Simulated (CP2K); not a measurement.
# CH8BNSi (SMILES CNB[SiH3]), step by step

Wanted: a structure relaxation (GFN2-xTB), then a structure relaxation, then a band of images between two shapes (GFN2-xTB) of CH8BNSi. 

Program for the calculation: CP2K 2026.2.

5 further runs of the same task are left out: 2 that didn't finish, 3 set aside as unsound or not needed.

### Step 1. The molecule

CH8BNSi: 12 atoms, total charge 0, spin state singlet. SMILES: `CNB[SiH3]`. The shape is that of a GFN2-xTB optimisation. This is one conformer, not always the lowest. The run starts from this shape.

Bond lengths: C1–N2 1.446 Å, N2–B3 1.379 Å, B3–Si4 1.959 Å, C1–H5 1.094 Å, C1–H6 1.088 Å, C1–H7 1.094 Å, N2–H8 1.012 Å, B3–H9 1.179 Å, Si4–H10 1.473 Å, Si4–H11 1.473 Å, Si4–H12 1.478 Å. Some angles: C1–N2–B3 128.0°, N2–B3–Si4 120.3°, C1–N2–H8 111.2°, B3–N2–H8 120.8°, N2–C1–H5 110.8°, N2–C1–H6 109.4°, N2–C1–H7 110.9°, N2–B3–H9 116.1°, Si4–B3–H9 123.5°, B3–Si4–H10 114.8°.

### Step 2. A structure relaxation at GFN2-xTB (run 1)

Contents of job.inp:

```
&FORCE_EVAL
  METHOD QUICKSTEP
  &DFT
    &QS
      METHOD XTB
      EPS_DEFAULT 1.0E-10
      &XTB
        GFN_TYPE TBLITE
        &TBLITE
          METHOD GFN2
        &END
        CHECK_ATOMIC_CHARGES F
      &END
    &END
    &POISSON
      PERIODIC NONE
      POISSON_SOLVER ANALYTIC
    &END
    &SCF
      SCF_GUESS ATOMIC
      EPS_SCF 1.0E-07
      MAX_SCF 150
      ADDED_MOS 2
      &DIAGONALIZATION
        ALGORITHM STANDARD
      &END
      &MIXING
        METHOD DIRECT_P_MIXING
        ALPHA 0.4
      &END
      &SMEAR ON
        METHOD FERMI_DIRAC
        ELECTRONIC_TEMPERATURE [K] 300
      &END
    &END
    &PRINT
      &MOMENTS
        PERIODIC F
        REFERENCE COM
        MAX_MOMENT 1
      &END
      &MULLIKEN OFF
      &END
      &HIRSHFELD OFF
      &END
    &END
  &END
  &SUBSYS
    &CELL
      ABC 19 21.3 18.9
      PERIODIC NONE
    &END
    &COORD
      UNIT bohr
      C     -1.0545050     3.8392999     0.5368334
      N     -0.8534003     1.1171305     0.3955575
      B      1.1430197    -0.2994082    -0.4976027
      Si     0.9577510    -3.9963928    -0.4996625
      H     -2.6936156     4.5115321    -0.5269879
      H      0.6412975     4.6898656    -0.2539225
      H     -1.2571403     4.4630985     2.4970652
      H     -2.4290729     0.2706466     1.0699629
      H      2.9029406     0.8455391    -1.2423249
      H      1.2104452    -5.1749394    -3.0097479
      H      2.8905629    -5.2662132     1.0510468
      H     -1.4583205    -5.0001964     0.4798204
    &END
    &TOPOLOGY
      &CENTER_COORDINATES
      &END
    &END
  &END
&END

&MOTION
  &GEO_OPT
    OPTIMIZER BFGS
    MAX_ITER 100
    MAX_FORCE 4.5E-04
    RMS_FORCE 3.0E-04
  &END
  &PRINT
    &TRAJECTORY
      &EACH
        GEO_OPT 1
      &END
    &END
    &FORCES ON
      &EACH
        GEO_OPT 1
      &END
    &END
    &RESTART OFF
    &END
    &RESTART_HISTORY OFF
    &END
  &END
&END

&GLOBAL
  PROJECT_NAME job
  RUN_TYPE GEO_OPT
  PRINT_LEVEL LOW
&END
```

Launch:

```
$ OMP_NUM_THREADS=1 cp2k.psmp -i job.inp > job.out 2>&1
```

Output:

```text
CP2K| version string:                                       CP2K version 2026.2
[...]
 GLOBAL| Method name                                                        CP2K
[...]
 GLOBAL| Run type                                                        GEO_OPT
[...]
                             - Atoms:                                         12
[...]
                             - Spherical basis functions:                     29
[...]
 Number of electrons:                                                         24
[...]
  *** SCF run converged in    17 steps ***
[...]
 ENERGY| Total FORCE_EVAL ( QS ) energy [hartree]            -12.115335633623372
[...]
 OPT| Step number                                                              0
[...]
 OPT| Total energy [hartree]                                      -12.1153356336
[...]
 OPT| Step number                                                              1
[...]
 OPT| Total energy [hartree]                                      -12.1153360775
[...]
 ***                    GEOMETRY OPTIMIZATION COMPLETED                      ***
[...]
  *** SCF run converged in     1 steps ***
[...]
  Fermi energy:                                                -0.24653319797464
[...]
 TB_DIPOLE| Moment [Debye]         -1.02968289       1.85892424       0.49165748
 TB_DIPOLE| Derivative [a.u.]       0.00000000       0.00000000       0.00000000
 ENERGY| Total FORCE_EVAL ( QS ) energy [hartree]            -12.115336077498771
[...]
```

Wall time 0.99 s (1 thread of Intel Xeon 6975P-C (Granite Rapids), shared host); peak memory 0.19 GiB.

### Step 3. A structure relaxation at GFN2-xTB (run 2)

Contents of molecule.inp:

```
&GLOBAL
  PROJECT molecule
  RUN_TYPE GEO_OPT
  PRINT_LEVEL LOW
&END GLOBAL

&MOTION
  &GEO_OPT
    OPTIMIZER BFGS
    MAX_ITER 100
    MAX_FORCE 4.5E-04
    RMS_FORCE 3.0E-04
  &END GEO_OPT
  &PRINT
    &TRAJECTORY
      &EACH
        GEO_OPT 1
      &END EACH
    &END TRAJECTORY
    &FORCES ON
      &EACH
        GEO_OPT 1
      &END EACH
    &END FORCES
    &RESTART OFF
    &END RESTART
    &RESTART_HISTORY OFF
    &END RESTART_HISTORY
  &END PRINT
&END MOTION

&FORCE_EVAL
  METHOD Quickstep
  &DFT
    CHARGE 0
    MULTIPLICITY 1
    ! Quickstep
    &QS
      METHOD XTB
      EPS_DEFAULT 1.0E-10
      &XTB
        GFN_TYPE TBLITE
        &TBLITE
          METHOD GFN2
        &END TBLITE
        CHECK_ATOMIC_CHARGES F
      &END XTB
    &END QS
    ! no periodic images
    &POISSON
      PERIODIC NONE
      POISSON_SOLVER ANALYTIC
    &END POISSON
    ! SCF settings
    &SCF
      SCF_GUESS ATOMIC
      EPS_SCF 1.0E-07
      MAX_SCF 150
      ADDED_MOS 2
      &DIAGONALIZATION
        ALGORITHM STANDARD
      &END DIAGONALIZATION
      &MIXING
        METHOD DIRECT_P_MIXING
        ALPHA 0.4
      &END MIXING
      &SMEAR ON
        METHOD FERMI_DIRAC
        ELECTRONIC_TEMPERATURE [K] 300
      &END SMEAR
    &END SCF
    &PRINT
      &MOMENTS
        PERIODIC F
        REFERENCE COM
        MAX_MOMENT 1
      &END MOMENTS
      &MULLIKEN OFF
      &END MULLIKEN
      &HIRSHFELD OFF
      &END HIRSHFELD
    &END PRINT
  &END DFT
  &SUBSYS
    &CELL
      ABC [angstrom] 18.8 21.3 18.7
      PERIODIC NONE
    &END CELL
    &COORD
      UNIT bohr
      C     -1.0545050     3.8392999     0.5368334
      N     -0.8534003     1.1171305     0.3955575
      B      1.1430197    -0.2994082    -0.4976027
      Si     0.9577510    -3.9963928    -0.4996625
      H     -2.2028519     4.4084495     2.1578405
      H     -1.9361624     4.5474861    -1.1794574
      H      0.8112802     4.7075686     0.7308705
      H     -2.4290729     0.2706466     1.0699629
      H      2.9029406     0.8455391    -1.2423249
      H      1.2104452    -5.1749394    -3.0097479
      H      2.8905629    -5.2662132     1.0510468
      H     -1.4583205    -5.0001964     0.4798204
    &END COORD
    &TOPOLOGY
      &CENTER_COORDINATES
      &END CENTER_COORDINATES
    &END TOPOLOGY
  &END SUBSYS
&END FORCE_EVAL
```

Launch:

```
$ OMP_NUM_THREADS=1 cp2k.psmp -i molecule.inp -o molecule.out
```

Output:

```text
CP2K| version string:                                       CP2K version 2026.2
[...]
 GLOBAL| Method name                                                        CP2K
[...]
 GLOBAL| Run type                                                        GEO_OPT
[...]
                             - Atoms:                                         12
[...]
                             - Spherical basis functions:                     29
[...]
 Number of electrons:                                                         24
[...]
  *** SCF run converged in    17 steps ***
[...]
 ENERGY| Total FORCE_EVAL ( QS ) energy [hartree]            -12.114041881165596
[...]
 OPT| Step number                                                              0
[...]
 OPT| Total energy [hartree]                                      -12.1140418812
[...]
 OPT| Step number                                                             20
[...]
 OPT| Total energy [hartree]                                      -12.1153184816
[...]
 OPT| Step number                                                             21
[...]
 OPT| Total energy [hartree]                                      -12.1153190577
[...]
 ***                    GEOMETRY OPTIMIZATION COMPLETED                      ***
[...]
  *** SCF run converged in     1 steps ***
[...]
  Fermi energy:                                                -0.24654740587180
[...]
 TB_DIPOLE| Moment [Debye]         -1.06934936       1.85734844       0.37058176
 TB_DIPOLE| Derivative [a.u.]       0.00000000       0.00000000       0.00000000
 ENERGY| Total FORCE_EVAL ( QS ) energy [hartree]            -12.115319057732027
[...]
```

Run time: 1.5 s. Hardware: 1 thread of Intel Xeon 6975P-C (Granite Rapids), shared host; peak memory 0.19 GiB.

The path in brief:

```csv
step,energy from the first frame kept (eV),largest force (eV/Å)
1,0.0000,0.2393
2,-0.0016,0.0465
3,-0.0025,0.0727
4,-0.0046,0.2158
5,-0.0080,0.3300
6,-0.0120,0.3301
7,-0.0167,0.2397
8,-0.0228,0.1320
9,-0.0242,0.2301
10,-0.0264,0.1610
11,-0.0282,0.0552
12,-0.0286,0.0231
13,-0.0287,0.0212
14,-0.0288,0.0132
15,-0.0288,0.0098
16,-0.0288,0.0154
17,-0.0289,0.0245
18,-0.0290,0.0269
19,-0.0290,0.0216
20,-0.0291,0.0102
21,-0.0291,0.0050
22,-0.0291,0.0050
```

After the run. Bond lengths: C1–N2 1.446 Å, N2–B3 1.379 Å, B3–Si4 1.959 Å, C1–H5 1.094 Å, C1–H6 1.094 Å, C1–H7 1.088 Å, N2–H8 1.012 Å, B3–H9 1.179 Å, Si4–H10 1.474 Å, Si4–H11 1.473 Å, Si4–H12 1.478 Å. Some angles: C1–N2–B3 128.0°, N2–B3–Si4 120.2°, C1–N2–H8 111.2°, B3–N2–H8 120.8°, N2–C1–H5 110.8°, N2–C1–H6 110.9°, N2–C1–H7 109.3°, N2–B3–H9 116.2°, Si4–B3–H9 123.6°, B3–Si4–H10 114.4°.

### Step 4. A band of images between two shapes at GFN2-xTB (band type D-NEB, end cart set, images 5, spring 0.02 Eh/bohr^2) (run 3)

Contents of start.xyz:

```xyz
12

C      8.987454    12.864304     9.877993
N      9.093783    11.423687     9.803298
B     10.149921    10.674044     9.329801
Si    10.052283     8.717558     9.329630
H      8.120065    13.219679     9.314588
H      9.885208    13.314116     9.459644
H      8.879869    13.193887    10.915567
H      8.259976    10.975630    10.160290
H     11.081702    11.279786     8.936402
H     10.185879     8.093987     8.001250
H     11.075315     8.045747    10.150118
H      8.773612     8.186425     9.847738
```

Contents of end.xyz:

```xyz
12

C      8.803587    12.859118     9.836497
N      8.905418    11.419563     9.738306
B     10.016201    10.666418     9.421355
Si     9.890853     8.713421     9.339488
H      8.485955    13.159262    10.839269
H      8.077465    13.248126     9.116754
H      9.774469    13.303919     9.628958
H      8.018298    10.975192     9.936245
H     11.007340    11.266853     9.204835
H     10.032618     8.151062     7.984432
H     10.889193     7.985884    10.141727
H      8.594100     8.183309     9.811862
```

Contents of job.inp:

```
&FORCE_EVAL
    METHOD QS
    &DFT
        ! Quickstep
        &QS
            METHOD XTB
            EPS_DEFAULT 1.0E-10
            &XTB
                GFN_TYPE TBLITE
                &TBLITE
                    METHOD GFN2
                &END TBLITE
                CHECK_ATOMIC_CHARGES F
            &END XTB
        &END QS
        &POISSON
            PERIODIC NONE
            POISSON_SOLVER ANALYTIC
        &END POISSON
        &SCF
            SCF_GUESS ATOMIC
            EPS_SCF 1.0E-07
            MAX_SCF 150
            ADDED_MOS 2
            &DIAGONALIZATION
                ALGORITHM STANDARD
            &END DIAGONALIZATION
            &MIXING
                METHOD DIRECT_P_MIXING
                ALPHA 0.4
            &END MIXING
            &SMEAR ON
                METHOD FERMI_DIRAC
                ELECTRONIC_TEMPERATURE [K] 300
            &END SMEAR
        &END SCF
        &PRINT
            &MULLIKEN OFF
            &END MULLIKEN
            &HIRSHFELD OFF
            &END HIRSHFELD
        &END PRINT
    &END DFT
    ! atoms, cell and kinds
    &SUBSYS
        &CELL
            ABC 19.1 21.3 18.9
            PERIODIC NONE
        &END CELL
        &TOPOLOGY
            COORD_FILE_NAME start.xyz
            COORD_FILE_FORMAT XYZ
        &END TOPOLOGY
    &END SUBSYS
&END FORCE_EVAL

&MOTION
    &BAND
        BAND_TYPE D-NEB
        NUMBER_OF_REPLICA 5
        K_SPRING 0.02
        ROTATE_FRAMES T
        ALIGN_FRAMES T
        &CONVERGENCE_CONTROL
            MAX_FORCE 0.001
            RMS_FORCE 0.0007
            MAX_DR 0.005
            RMS_DR 0.003
        &END CONVERGENCE_CONTROL
        &OPTIMIZE_BAND
            OPT_TYPE DIIS
            &DIIS
                MAX_STEPS 100
                N_DIIS 3
                NO_LS T
                STEPSIZE 1.0
                MAX_STEPSIZE 2.0
            &END DIIS
        &END OPTIMIZE_BAND
        &REPLICA
            COORD_FILE_NAME start.xyz
        &END REPLICA
        &REPLICA
            COORD_FILE_NAME end.xyz
        &END REPLICA
        &PROGRAM_RUN_INFO
            INITIAL_CONFIGURATION_INFO T
        &END PROGRAM_RUN_INFO
        &CONVERGENCE_INFO ON
        &END CONVERGENCE_INFO
    &END BAND
    ! extra output
    &PRINT
        &RESTART OFF
        &END RESTART
        &RESTART_HISTORY OFF
        &END RESTART_HISTORY
    &END PRINT
&END MOTION

&GLOBAL
    PROJECT job
    RUN_TYPE BAND
    PRINT_LEVEL LOW
&END GLOBAL
```

Launch:

```
$ OMP_NUM_THREADS=1 cp2k.psmp -i job.inp -o job.out
```

Output:

```text
CP2K| version string:                                       CP2K version 2026.2
 CP2K| Input file name                                                   job.inp

[... 321 lines left out ...]
 BAND TOTAL ENERGY [au]        =                              -60.56660738935430
[... 305 lines left out ...]
 BAND TOTAL ENERGY [au]        =                              -60.57115714768775
[... 305 lines left out ...]
 BAND TOTAL ENERGY [au]        =                              -60.57134949549941
[... 305 lines left out ...]
 BAND TOTAL ENERGY [au]        =                              -60.57141160141819
[... 305 lines left out ...]
 BAND TOTAL ENERGY [au]        =                              -60.57139997994811
[... 305 lines left out ...]
 BAND TOTAL ENERGY [au]        =                              -60.57144752043430
[... 8 lines left out ...]
 dump_neb_final: Band task not yet converged, writing XYZ trajectory anyway:
  job-FINAL-1.xyz

 dump_neb_final: Done!

 MEMORY| Estimated peak process memory [MiB]                                 198

 -------------------------------------------------------------------------------
 -                                                                             -
 -                                T I M I N G                                  -
 -                                                                             -
 -------------------------------------------------------------------------------
 SUBROUTINE                       CALLS  ASD         SELF TIME        TOTAL TIME
                                MAXIMUM       AVERAGE  MAXIMUM  AVERAGE  MAXIMUM
 CP2K                                 1  1.0    0.003    0.003   13.688   13.688
 neb                                  1  2.0   13.659   13.659   13.681   13.681
 -------------------------------------------------------------------------------

 -------------------------------------------------------------------------------
```

Run time: 15 s. Hardware: 1 thread of Intel Xeon 6975P-C (Granite Rapids), shared host; peak memory 0.19 GiB.

The run stopped without converging.

### Step 5. Outcome

| quantity | value |
| --- | --- |
| run 1, GFN2-xTB: total energy at the end | -12.11534 Eh |
| run 1, GFN2-xTB: dipole moment (from atomic charges alone) | 2.18 D |
| run 2, GFN2-xTB: total energy at the end | -12.11532 Eh |
| run 2, GFN2-xTB: dipole moment (from atomic charges alone) | 2.17 D |
| run 3, GFN2-xTB | no result (not converged) |

In words: The dipole (run 1, GFN2-xTB) comes from point charges on the atoms alone, without atomic dipoles, so it is partial. The optimisation (run 1, GFN2-xTB) took 1 steps and changed the energy by -0.000 eV. The dipole (run 2, GFN2-xTB) comes from point charges on the atoms alone, without atomic dipoles, so it is partial. The optimisation (run 2, GFN2-xTB) took 21 steps and changed the energy by -0.035 eV. 1 of the 3 runs did not end normally.
